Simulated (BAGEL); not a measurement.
# HF/def2-SVP (density fitting with qzvpp-jkfit) run of Be2H2Cl2O2 ((ClBe-mu-OH)2)

What is the energy change on altering one bond length of Be2H2Cl2O2 ((ClBe-mu-OH)2) at HF/def2-SVP (density fitting with qzvpp-jkfit)? 

Program for the calculation: BAGEL 1.2.2.

5 further runs of the same task are left out: 1 that didn't finish, 4 set aside as unsound or not needed. Runs told in other sessions of the task aren't counted.

### 1 The structure to begin with

The species is Be2H2Cl2O2 (8 atoms), meant as a singlet with charge 0. Geometry: a GFN2-xTB relaxation, a rough one for these elements and not checked as a minimum.

Bond lengths: Be1–Cl2 1.801 Å, Be1–O3 1.581 Å, O3–Be4 1.582 Å, Be4–Cl5 1.802 Å, Be1–O6 1.582 Å, Be4–O6 1.580 Å, O3–H7 0.954 Å, O6–H8 0.954 Å. Some angles: Cl2–Be1–O3 134.5°, Cl2–Be1–O6 134.5°, O3–Be1–O6 91.1°, Be1–O3–Be4 88.9°, O3–Be4–Cl5 134.4°, O3–Be4–O6 91.1°, Cl5–Be4–O6 134.5°, Be1–O6–Be4 88.9°, Be1–O3–H7 135.6°, Be4–O3–H7 135.5°.

### 2 The energy at HF/def2-SVP (density fitting with qzvpp-jkfit)

The input, hf.json:

```json
{ "bagel": [

{
  "title": "molecule",
  "basis": "svp",
  "df_basis": "qzvpp-jkfit",
  "angstrom": true,
  "geometry": [
    { "atom": "Be", "xyz": [   -0.372180,    0.943860,    0.445310 ] },
    { "atom": "Cl", "xyz": [   -0.968950,    2.479180,    1.173830 ] },
    { "atom": "O", "xyz": [    0.386630,    0.573560,   -0.891630 ] },
    { "atom": "Be", "xyz": [    0.371700,   -0.943440,   -0.444440 ] },
    { "atom": "Cl", "xyz": [    0.986270,   -2.476350,   -1.165430 ] },
    { "atom": "O", "xyz": [   -0.392110,   -0.574190,    0.889000 ] },
    { "atom": "H", "xyz": [    0.714540,    1.057170,   -1.645840 ] },
    { "atom": "H", "xyz": [   -0.725890,   -1.059800,    1.639210 ] }
  ]
},
{ "title": "hf" },
{ "title": "print", "file": "orbitals.molden", "orbitals": true }

]}
```

Run with:

```console
$ BAGEL_NUM_THREADS=1 BAGEL hf.json > hf.out
```

Standard output:

```text
* using 1 threads per process

  ===============================================================
  ===============================================================

  *** Geometry ***

  { "atom" : "Be", "xyz" : [     -0.703318,      1.783637,      0.841514 ] },
  { "atom" : "Cl", "xyz" : [     -1.831050,      4.684971,      2.218217 ] },
  { "atom" : "O", "xyz" : [      0.730625,      1.083871,     -1.684937 ] },
  { "atom" : "Be", "xyz" : [      0.702411,     -1.782843,     -0.839870 ] },
  { "atom" : "Cl", "xyz" : [      1.863780,     -4.679623,     -2.202344 ] },
  { "atom" : "O", "xyz" : [     -0.740981,     -1.085062,      1.679967 ] },
  { "atom" : "H", "xyz" : [      1.350285,      1.997762,     -3.110187 ] },
  { "atom" : "H", "xyz" : [     -1.371733,     -2.002732,      3.097658 ] },

  Number of auxiliary basis functions:      548

  Since a DF basis is specified, we compute 2- and 3-index integrals:
    o Being stored without compression. Storage requirement is 0.037 GB

  Number of basis functions:       92
  Number of electrons      :       60

    * METHOD: MOLECULE                             0.30

  *** RHF ***

  === Nuclear Repulsion ===
   263.3537052310

      * DIIS with orbital gradients will be used.

  === RHF iteration (svp) ===
      0      -1098.85377116          0.01830921           0.11
      1      -1099.01976453          0.01143813           0.11
      2      -1099.08416988          0.00101398           0.11
      3      -1099.08518144          0.00026824           0.11
      4      -1099.08525924          0.00004930           0.11
      5      -1099.08526290          0.00000856           0.11
      6      -1099.08526305          0.00000201           0.11
      7      -1099.08526306          0.00000043           0.11
      8      -1099.08526306          0.00000013           0.10
      9      -1099.08526306          0.00000005           0.11
     10      -1099.08526306          0.00000001           0.10
     11      -1099.08526306          0.00000000           0.11
    * SCF iteration converged.

    * Permanent dipole moment:
           (    0.016531,     0.001570,     0.006010) a.u.

    * METHOD: HF                                   1.48

    * METHOD: PRINT                                0.02

  ===============================================================
```

Wall time 2 s (1 thread of Arm Neoverse V1, shared host); peak memory 0.14 GiB.

### 3 The distorted shape, same level

The input, hf.json:

```json
{ "bagel" : [

{
  "title" : "molecule",
  "basis" : "svp",
  "df_basis" : "qzvpp-jkfit",
  "angstrom" : true,
  "geometry" : [
    { "atom" : "Be", "xyz" : [   -0.282666,    0.713565,    0.336034 ] },
    { "atom" : "Cl", "xyz" : [   -0.968950,    2.479180,    1.173830 ] },
    { "atom" : "O", "xyz" : [    0.476144,    0.343265,   -1.000906 ] },
    { "atom" : "Be", "xyz" : [    0.461214,   -1.173735,   -0.553716 ] },
    { "atom" : "Cl", "xyz" : [    1.075784,   -2.706645,   -1.274706 ] },
    { "atom" : "O", "xyz" : [   -0.302596,   -0.804485,    0.779724 ] },
    { "atom" : "H", "xyz" : [    0.804054,    0.826875,   -1.755116 ] },
    { "atom" : "H", "xyz" : [   -0.636376,   -1.290095,    1.529934 ] }
  ]
},
{ "title" : "hf" },
{ "title" : "print", "file" : "orbitals.molden", "orbitals" : true }

]}
```

Run with:

```console
$ BAGEL_NUM_THREADS=1 BAGEL hf.json > hf.out
```

Standard output:

```text
* using 1 threads per process

  ===============================================================
  ===============================================================

  *** Geometry ***

  { "atom" : "Be", "xyz" : [     -0.534161,      1.348442,      0.635012 ] },
  { "atom" : "Cl", "xyz" : [     -1.831050,      4.684971,      2.218217 ] },
  { "atom" : "O", "xyz" : [      0.899782,      0.648677,     -1.891438 ] },
  { "atom" : "Be", "xyz" : [      0.871568,     -2.218038,     -1.046372 ] },
  { "atom" : "Cl", "xyz" : [      2.032937,     -5.114818,     -2.408845 ] },
  { "atom" : "O", "xyz" : [     -0.571824,     -1.520256,      1.473465 ] },
  { "atom" : "H", "xyz" : [      1.519442,      1.562567,     -3.316689 ] },
  { "atom" : "H", "xyz" : [     -1.202576,     -2.437926,      2.891156 ] },

  Number of auxiliary basis functions:      548

  Since a DF basis is specified, we compute 2- and 3-index integrals:
    o Being stored without compression. Storage requirement is 0.037 GB

  Number of basis functions:       92
  Number of electrons      :       60

    * METHOD: MOLECULE                             0.30

  *** RHF ***

  === Nuclear Repulsion ===
   255.2583969744

      * DIIS with orbital gradients will be used.

  === RHF iteration (svp) ===
      0      -1098.84326989          0.01821955           0.11
      1      -1099.01298118          0.01132683           0.10
      2      -1099.07647890          0.00100503           0.10
      3      -1099.07746043          0.00027882           0.10
      4      -1099.07754463          0.00004845           0.10
      5      -1099.07754800          0.00000869           0.10
      6      -1099.07754815          0.00000221           0.10
      7      -1099.07754816          0.00000059           0.10
      8      -1099.07754816          0.00000016           0.10
      9      -1099.07754816          0.00000005           0.10
     10      -1099.07754816          0.00000002           0.10
     11      -1099.07754816          0.00000000           0.10
    * SCF iteration converged.

    * Permanent dipole moment:
           (   -0.144610,     0.415776,     0.202480) a.u.

    * METHOD: HF                                   1.45

    * METHOD: PRINT                                0.02

  ===============================================================
```

Run time: 1.9 s. Hardware: 1 thread of Arm Neoverse V1, shared host; peak memory 0.14 GiB.

### 4 Results

At HF/def2-SVP (density fitting with qzvpp-jkfit):

| quantity | value |
| --- | --- |
| first shape: total energy | -1099.08526 Eh |
| first shape: dipole moment | 0.04 D |
| first shape: HOMO energy | -11.98 eV |
| first shape: LUMO energy | 2.27 eV |
| first shape: HOMO–LUMO gap | 14.25 eV |
| distorted shape: total energy | -1099.07755 Eh |
| distorted shape: dipole moment | 1.23 D |
| distorted shape: HOMO energy | -11.44 eV |
| distorted shape: LUMO energy | 2.07 eV |
| distorted shape: HOMO–LUMO gap | 13.51 eV |
| energy change with the Be1–Cl2 bond stretched from 1.801 to 2.071 Å | 0.210 eV |

**Reading.** With the Be1–Cl2 bond stretched from 1.801 to 2.071 Å the energy rises by 0.21 eV (20.3 kJ/mol). The first shape isn't relaxed at this level, so the change isn't measured from a minimum.
